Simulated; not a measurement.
# CH8AlBSi, SMILES C[BH][AlH][SiH3]: an atomisation energy

Computed with the program's Python interface.

`ch8albsi_tae.py`
```python
# -*- coding: utf-8 -*-
'''Atomisation energy of CH8AlBSi at the given geometry.'''

from collections import Counter

import dft as az

BASIS_SET = 'def2-SVP'
XC = 'r2scan'


def energy_of(molecule, charge=0, unpaired=0):
    calc = molecule.calculation().basis(gaussian=BASIS_SET).functional(XC)
    if charge:
        calc = calc.charge(charge)
    if unpaired:
        calc = calc.spin('collinear', total=unpaired)
    return calc.run(threads=1).report['free_energy_ev']

geometry_ang = [
    ('C', (-1.5821, 1.0212, -0.4236)),
    ('B', (-1.4176, 0.1239, 0.8235)),
    ('Al', (0.3346, -0.8897, 1.0444)),
    ('Si', (2.1384, -0.6301, -0.5644)),
    ('H', (-0.8607, 1.86, -0.4552)),
    ('H', (-1.5412, 0.4829, -1.3663)),
    ('H', (-2.613, 1.5268, -0.3853)),
    ('H', (-2.2302, 0.0237, 1.6242)),
    ('H', (0.5977, -1.8219, 2.3655)),
    ('H', (2.4571, 0.776, -0.6154)),
    ('H', (1.5457, -1.0808, -1.8472)),
    ('H', (3.2482, -1.4471, -0.1662)),
]
molecule = az.Crystal.molecule()
for symbol, xyz in geometry_ang:
    molecule = molecule.atom(symbol, xyz)

# unpaired electrons of the ground-state atoms
unpaired = {'C': 2, 'B': 1, 'Al': 1, 'Si': 2, 'H': 1}
counts = Counter(site.symbol for site in molecule.cartesian_sites)
atom_energy = {s: energy_of(az.Crystal.molecule().atom(s, (0, 0, 0)), 0, unpaired[s]) for s in counts}
whole = energy_of(molecule, 0, 0)
for s, e in atom_energy.items():
    print(f'{s:2s} x{counts[s]}  {e:14.5f} eV')
print(f'CH8AlBSi: {whole:.5f} eV')
split = sum(counts[s] * e for s, e in atom_energy.items()) - whole
print(f'atomisation energy (no zero-point term): {96.485332 * split:.1f} kJ/mol, {split / sum(counts.values()):.3f} eV an atom')
```

`python ch8albsi_tae.py` gives:
```text
C  x1     -1028.24726 eV
B  x1      -669.59003 eV
Al x1     -6591.86592 eV
Si x1     -7870.75192 eV
H  x8       -13.58417 eV
CH8AlBSi: -16307.50756 eV
atomisation energy (no zero-point term): 3703.0 kJ/mol, 3.198 eV an atom
```

3703.0 kJ/mol from the electronic energies, without the zero-point term.

Notes:
- Total energies depend on the basis set; only differences at equal settings carry meaning.
- The geometry is a force-field or estimated start, not a minimum of this method, and the basis set is short of its limit. All parts are taken at fixed geometry, without zero-point energy.
- Wall time of the script: 10 s on 1 thread of Arm Neoverse V2, with other jobs on the host, peak memory 0.22 GiB.

(A comment or docstring line of the script was reworded after the run, the code is as it ran; lines on the test bed's own set-up are left out of the output.)
